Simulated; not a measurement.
# NaScCdC6N6: one candidate of a structure search

Where does this trial cell of NaScCdC6N6 go when cell and atoms are let free?

Computed with an electronic-structure code (DFT PBE, scalar-relativistic, plane waves, PAW, unless a step's input says otherwise).

## 1. Starting point

The structure is cubic, space group F-43m (No. 216). Conventional cell: a = 10.579 Å, b = 10.579 Å, c = 10.579 Å, α = 90.00°, β = 90.00°, γ = 90.00°. Na (site symmetry -43m) is surrounded by 12 N at 3.78 Å and 12 C at 3.79 Å. Sc (site symmetry -43m) is surrounded by 6 C at 2.02 Å. Around Cd (site symmetry -43m) lie 6 N at 2.10 Å. C (site symmetry 2mm) has 1 N at 1.17 Å and 1 Sc at 2.02 Å in its first shell of neighbours. Around N (site symmetry 2mm) lie 1 C at 1.17 Å.

Coordinates:

```
CELL_PARAMETERS angstrom
0.00000 5.28950 5.28950
5.28950 0.00000 5.28950
5.28950 5.28950 0.00000
ATOMIC_POSITIONS crystal
Na 0.75000 0.75000 0.75000
Sc 0.00000 0.00000 0.00000
Cd 0.50000 0.50000 0.50000
C 0.80887 0.19113 0.19113
C 0.19113 0.19113 0.80887
C 0.80887 0.19113 0.80887
C 0.19113 0.80887 0.80887
C 0.80887 0.80887 0.19113
C 0.19113 0.80887 0.19113
N 0.69827 0.30173 0.30173
N 0.30173 0.30173 0.69827
N 0.69827 0.30173 0.69827
N 0.30173 0.69827 0.69827
N 0.69827 0.69827 0.30173
N 0.30173 0.69827 0.30173
```

A structure generator made this guess: cyanide-bridged rock-salt net of two metals, 1 guest cations a cell (F-43m, No. 216). Lengths come from tabulated atomic sizes and are only a guess.

## 2. The guess as it stands, on a coarse mesh

Input file input.yaml:

```yaml
crystal:
  lattice:
    - [0.0, 5.2895, 5.2895]
    - [5.2895, 0.0, 5.2895]
    - [5.2895, 5.2895, 0.0]
  atoms:
    - { symbol: Na, position: [0.75, 0.75, 0.75] }
    - { symbol: Sc, position: [0.0, 0.0, 0.0] }
    - { symbol: Cd, position: [0.5, 0.5, 0.5] }
    - { symbol: C, position: [0.80886662, 0.19113338, 0.19113338] }
    - { symbol: C, position: [0.19113338, 0.19113338, 0.80886662] }
    - { symbol: C, position: [0.80886662, 0.19113338, 0.80886662] }
    - { symbol: C, position: [0.19113338, 0.80886662, 0.80886662] }
    - { symbol: C, position: [0.80886662, 0.80886662, 0.19113338] }
    - { symbol: C, position: [0.19113338, 0.80886662, 0.19113338] }
    - { symbol: "N", position: [0.69827016, 0.30172984, 0.30172984] }
    - { symbol: "N", position: [0.30172984, 0.30172984, 0.69827016] }
    - { symbol: "N", position: [0.69827016, 0.30172984, 0.69827016] }
    - { symbol: "N", position: [0.30172984, 0.69827016, 0.69827016] }
    - { symbol: "N", position: [0.69827016, 0.69827016, 0.30172984] }
    - { symbol: "N", position: [0.30172984, 0.69827016, 0.30172984] }
basis:
  ecutwfc: 420
kpoints:
  mp_grid: { grid: [4, 4, 4] }
hamiltonian:
  xc: pbe
scf:
  occupations: { method: gaussian, width: 0.1 }
  lower_state_search: "off"
output:
  forces: true
  stress: true
  eigenvalues: true
```

Run with:

```
$ dft run input.yaml --threads 1 --pin off --max-ram 2560MiB --backend cpu --events-out ev --progress --plain --runs-dir out
```

Log:

```text
Warning: RAYON_NUM_THREADS=1 ignored (pool sized by the plan → 1); use --threads N
Engine: dft, x86_64-unknown-linux-gnu
Pseudopotentials: kind: paw
Pseudopotential: Na, paw, valence charge 9, recommended cutoff 420 eV (normal), Na.paw
Pseudopotential: Sc, paw, valence charge 11, recommended cutoff 420 eV (normal), Sc.paw
Pseudopotential: Cd, paw, valence charge 20, recommended cutoff 420 eV (normal), Cd.paw
Pseudopotential: C, paw, valence charge 4, recommended cutoff 420 eV (normal), C.paw
Pseudopotential: N, paw, valence charge 5, recommended cutoff 420 eV (normal), N.paw
Functional definition: PBE
  parameter kappa = 0.804
  parameter beta = 0.06672455060314922
  exchange = pbe_x(kappa = kappa, mu = beta*pi^2/3)
  correlation = pbe_c(beta = beta)
Crystal: 15 atoms, lattice volume = 295.988 Å³
Basis set: ecut = 420 eV, 5817 PW (Γ), exchange–correlation on 108×108×108 points (8 copies of the dense FFT grid, shifted against one another)
Bands: 62, of which v1, the nominal top of the filled ones, is band 47 counted from 1 (46 counted from 0)
Symmetry: 24 space group operations
Space group: F-43m (ITA 216), of the structure as read, at distance tolerance 6.7e-5 Å
k-points: 8 of 64 (time reversal used)
Non-local potential: Na, projectors of the file, l = 0: 3, l = 1: 2, l = 2: 1
Non-local potential: Sc, projectors of the file, l = 0: 3, l = 1: 2, l = 2: 3, l = 3: 1
Non-local potential: Cd, projectors of the file, l = 0: 3, l = 1: 2, l = 2: 2, l = 3: 1
Non-local potential: C, projectors of the file, l = 0: 2, l = 1: 2, l = 2: 1
Non-local potential: N, projectors of the file, l = 0: 2, l = 1: 2, l = 2: 1
PAW form: soft (Blöchl's): semilocal exchange-correlation on the pseudo side does not see the compensation charge
PAW one-centre angular grid: Na, 110 points (default); XC on 64 Gauss nodes
PAW one-centre angular grid: Sc, 590 points (default); XC on 64 Gauss nodes
PAW one-centre angular grid: Cd, 590 points (default); XC on 64 Gauss nodes
PAW one-centre angular grid: C, 110 points (default); XC on 64 Gauss nodes
PAW one-centre angular grid: N, 110 points (default); XC on 64 Gauss nodes
Initial density: superposition of atomic densities (neutral atoms: chi_scale 0, normalization atom), corrected by the library's trained network
Initial wavefunctions: pseudopotential atomic-orbital guess
Functional: x = pbe(κ = 0.804, μ = 0.2195149727645171), c = pbe(β = 0.06672455060314922)
SCF iter   1: F=—  HF=-15679.123237 eV  |F-HF|=—  |Δ(HF+E_count)|=         —  Δρ=7.00e-3  dr2=1.63e-1  ethr=1.77e-3  ⟨swp⟩=6.4  Hψ=2021  notcnv=0  defer=6
preconditioner: auto → Resta (q_TF=auto, 2.254 Å⁻¹)  ε∞=3.5  [insulator: Δε(μ)=2.761 eV  Ē_g=11.388 eV  σ=0.100 eV  W_gap=1.00  n_scr=58 (ndim 8)  ℏωp=18.1 eV  f_vac=0.339  D(μ)=0.00/eV (n_scr^D=0)  ε∞_Penn≈3.5  vacuum switching on, ρ_ref=9.4e-3 e/Å³]
SCF iter   2: F=—  HF=-15679.093212 eV  |F-HF|=—  |Δ(HF+E_count)|=   3.00e-2  Δρ=3.35e-3  dr2=2.23e-2  ethr=1.73e-4  ⟨swp⟩=2.0  Hψ=810  notcnv=0  defer=41
SCF iter   3: F=—  HF=-15679.089715 eV  |F-HF|=—  |Δ(HF+E_count)|=   3.50e-3  Δρ=1.26e-3  dr2=8.83e-3  ethr=2.37e-5  ⟨swp⟩=2.0  Hψ=688  notcnv=0  defer=8
automatic band count: iteration 3 solves 55 bands in place of 62: the levels show a gap, and the empty bands left out lie too high to hold charge; the band table lists the bands solved (type scf.n_extra_bands for more)
SCF iter   4: F=—  HF=-15679.088815 eV  |F-HF|=—  |Δ(HF+E_count)|=   8.99e-4  Δρ=6.88e-4  dr2=1.71e-3  ethr=9.40e-6  ⟨swp⟩=2.0  Hψ=582  notcnv=0  defer=8
SCF iter   5: F=—  HF=-15679.088760 eV  |F-HF|=—  |Δ(HF+E_count)|=   5.60e-5  Δρ=1.57e-4  dr2=1.16e-4  ethr=1.82e-6  ⟨swp⟩=2.0  Hψ=672  notcnv=0  defer=8
SCF iter   6: F=—  HF=-15679.088843 eV  |F-HF|=—  |Δ(HF+E_count)|=   8.39e-5  Δρ=5.02e-5  dr2=1.02e-5  ethr=1.23e-7  ⟨swp⟩=2.1  Hψ=621  notcnv=0  defer=8
SCF iter   7: F=—  HF=-15679.088726 eV  |F-HF|=—  |Δ(HF+E_count)|=   1.18e-4  Δρ=1.27e-5  dr2=4.63e-7  ethr=1.09e-8  ⟨swp⟩=2.0  Hψ=626  notcnv=0  defer=8
SCF iter   8: F=-15679.088726 eV  HF=-15679.088726 eV  |F-HF|=1.49e-8  |Δ(HF+E_count)|=   2.30e-7  Δρ=3.36e-6  dr2=3.34e-8  ethr=1.06e-10  ⟨swp⟩=10.5  Hψ=1945  notcnv=0
SCF 1 converged in 8 iterations: F = -15679.088726 eV  dr2 = 3.34e-8
SCF converged after 8 iterations
Free energy (F): -15679.088726 eV
Harris-Foulkes:  -15679.088726 eV  (|F-HF|=1.49e-8)
Internal energy: -15679.088726 eV  (E = F + TS)
E sigma→0 (E₀):  -15679.088726 eV
Fermi energy:    1.983327 eV
--- Per-component energies (eV) ---
  E_band       = -1398.317916
  E_kinetic    = 2202.742875
  E_local      = -12459.934361  (includes V_loc(G=0)·N_el)
  E_nonlocal   = 693.955254
  E_hartree    = 5111.228498
  E_xc         = -960.281909
  E_vxc        = -1203.019672  (∫ρ·V_xc dr)
  E_paw        = -6664.645215  (= ΣΔE_a)
  E_vpaw       = -854.513911  (= ΣTr[D̂ρ^β])
  E_aug_tail   = 0.000646  (compensation charges beyond the density's cutoff)
  E_ewald      = -3602.154515
  E_smearing   = -0.000000  (= −TS)
  E_closure    = -0.000000  (closes the sum)
  Σ components = -15679.088726   (vs F -15679.088726, Δ=0.00e0)
--- Forces (eV/Å), atoms counted from 1 ---
  atom   1  Na     0.00000000     0.00000000     0.00000000
  atom   2  Sc     0.00000000    -0.00000000    -0.00000000
  atom   3  Cd     0.00000000    -0.00000000    -0.00000000
  atom   4  C      4.14108902     0.00000000    -0.00000000
  atom   5  C     -0.00000000     0.00000000     4.14108902
  atom   6  C      0.00000000    -4.14108902     0.00000000
  atom   7  C     -4.14108902    -0.00000000     0.00000000
  atom   8  C     -0.00000000    -0.00000000    -4.14108902
  atom   9  C     -0.00000000     4.14108902     0.00000000
  atom  10  N     -2.69966053    -0.00000000     0.00000000
  atom  11  N      0.00000000    -0.00000000    -2.69966053
  atom  12  N     -0.00000000     2.69966053     0.00000000
  atom  13  N      2.69966053     0.00000000    -0.00000000
  atom  14  N     -0.00000000     0.00000000     2.69966053
  atom  15  N      0.00000000    -2.69966053    -0.00000000
  max |Σ_I F_I| component: 1.79e-15 eV/Å
--- Stress (GPa, compression-positive) ---
       16.161037      -0.000000      -0.000000
       -0.000000      16.161037       0.000000
       -0.000000       0.000000      16.161037
  P = ⅓ Tr σ = 16.1610 GPa (161.610 kbar)
--- Band table (eV; the first three rows and the last of 8) ---
  k-point 0: bands = ["-98.4337", "-59.5704", "-59.5704", "-59.5704", "-51.8458", "-45.4520", "-24.3892", "-24.3892", "-24.3892", "-23.7428", "-23.7428", "-23.7428", "-15.9405", "-15.6987", "-15.6987", "-15.6987", "-15.6725", "-15.6725", "-6.9771", "-6.9466", "-6.9466", "-5.0510", "-5.0510", "-5.0510", "-4.9148", "-4.9148", "-4.9148", "-4.0266", "-3.0902", "-3.0902", "-2.4541", "-2.4541", "-2.4541", "-1.9658", "-1.9658", "-1.9658", "-1.7683", "-1.7683", "-1.7683", "-1.2289", "-1.2289", "-1.2289", "-1.1277", "-1.1277", "-1.1277", "0.3741", "0.3741", "3.2218", "3.2218", "3.2218", "4.2421", "5.9434", "5.9434", "5.9434", "6.7576"]
  k-point 1: bands = ["-98.4337", "-59.5704", "-59.5704", "-59.5704", "-51.8458", "-45.4520", "-24.3892", "-24.3892", "-24.3892", "-23.7428", "-23.7428", "-23.7428", "-15.9134", "-15.7283", "-15.6959", "-15.6959", "-15.6755", "-15.6755", "-6.9432", "-6.9432", "-6.8384", "-5.3648", "-5.0409", "-5.0409", "-5.0393", "-4.9303", "-4.9303", "-3.6253", "-2.9559", "-2.9559", "-2.5064", "-2.4688", "-2.4688", "-2.0614", "-1.9728", "-1.9728", "-1.7755", "-1.7755", "-1.7039", "-1.5601", "-1.5601", "-1.3077", "-1.0923", "-1.0923", "-1.0880", "0.5677", "0.5677", "3.2384", "3.3087", "3.3087", "4.4738", "5.9067", "6.0798", "6.0798", "6.6769"]
  k-point 2: bands = ["-98.4337", "-59.5704", "-59.5704", "-59.5704", "-51.8458", "-45.4520", "-24.3892", "-24.3892", "-24.3892", "-23.7428", "-23.7428", "-23.7428", "-15.8726", "-15.7717", "-15.6918", "-15.6918", "-15.6796", "-15.6796", "-6.9397", "-6.9397", "-6.6334", "-5.7562", "-5.0337", "-5.0285", "-5.0285", "-4.9481", "-4.9481", "-3.3272", "-2.6760", "-2.6760", "-2.5467", "-2.5467", "-2.4792", "-2.2588", "-2.2347", "-2.2347", "-1.7878", "-1.7878", "-1.5916", "-1.4651", "-1.4651", "-1.4338", "-1.2816", "-1.2816", "-1.0399", "0.7399", "0.7399", "3.2532", "3.3999", "3.3999", "4.7606", "5.8867", "6.1557", "6.1557", "6.8127"]
  k-point 7: bands = ["-98.4337", "-59.5704", "-59.5704", "-59.5704", "-51.8458", "-45.4520", "-24.3892", "-24.3892", "-24.3892", "-23.7428", "-23.7428", "-23.7428", "-15.8671", "-15.7590", "-15.7010", "-15.7009", "-15.6836", "-15.6766", "-7.0671", "-6.9424", "-6.6470", "-5.3366", "-5.0337", "-5.0337", "-5.0132", "-4.8191", "-4.8185", "-4.0861", "-2.9009", "-2.7158", "-2.5567", "-2.5287", "-2.5205", "-2.3727", "-2.2140", "-2.1965", "-1.8035", "-1.7228", "-1.6935", "-1.5399", "-1.5110", "-1.4107", "-1.3043", "-0.5912", "-0.5907", "0.3599", "0.6286", "3.3877", "3.4156", "3.7040", "4.9625", "6.0759", "6.1889", "6.1908", "6.3299"]
```

Run time: 25 s. Hardware: 1 thread of Intel Xeon at 2.50GHz (Skylake/Cascade Lake), shared host; peak memory 0.57 GiB.

The probe gives pressure 16.2 GPa, largest force 4.14 eV/Å, gap on this mesh 2.48 eV. A guess like this is first relaxed loosely on the coarse mesh.

(Continued in part 2 of 3.)
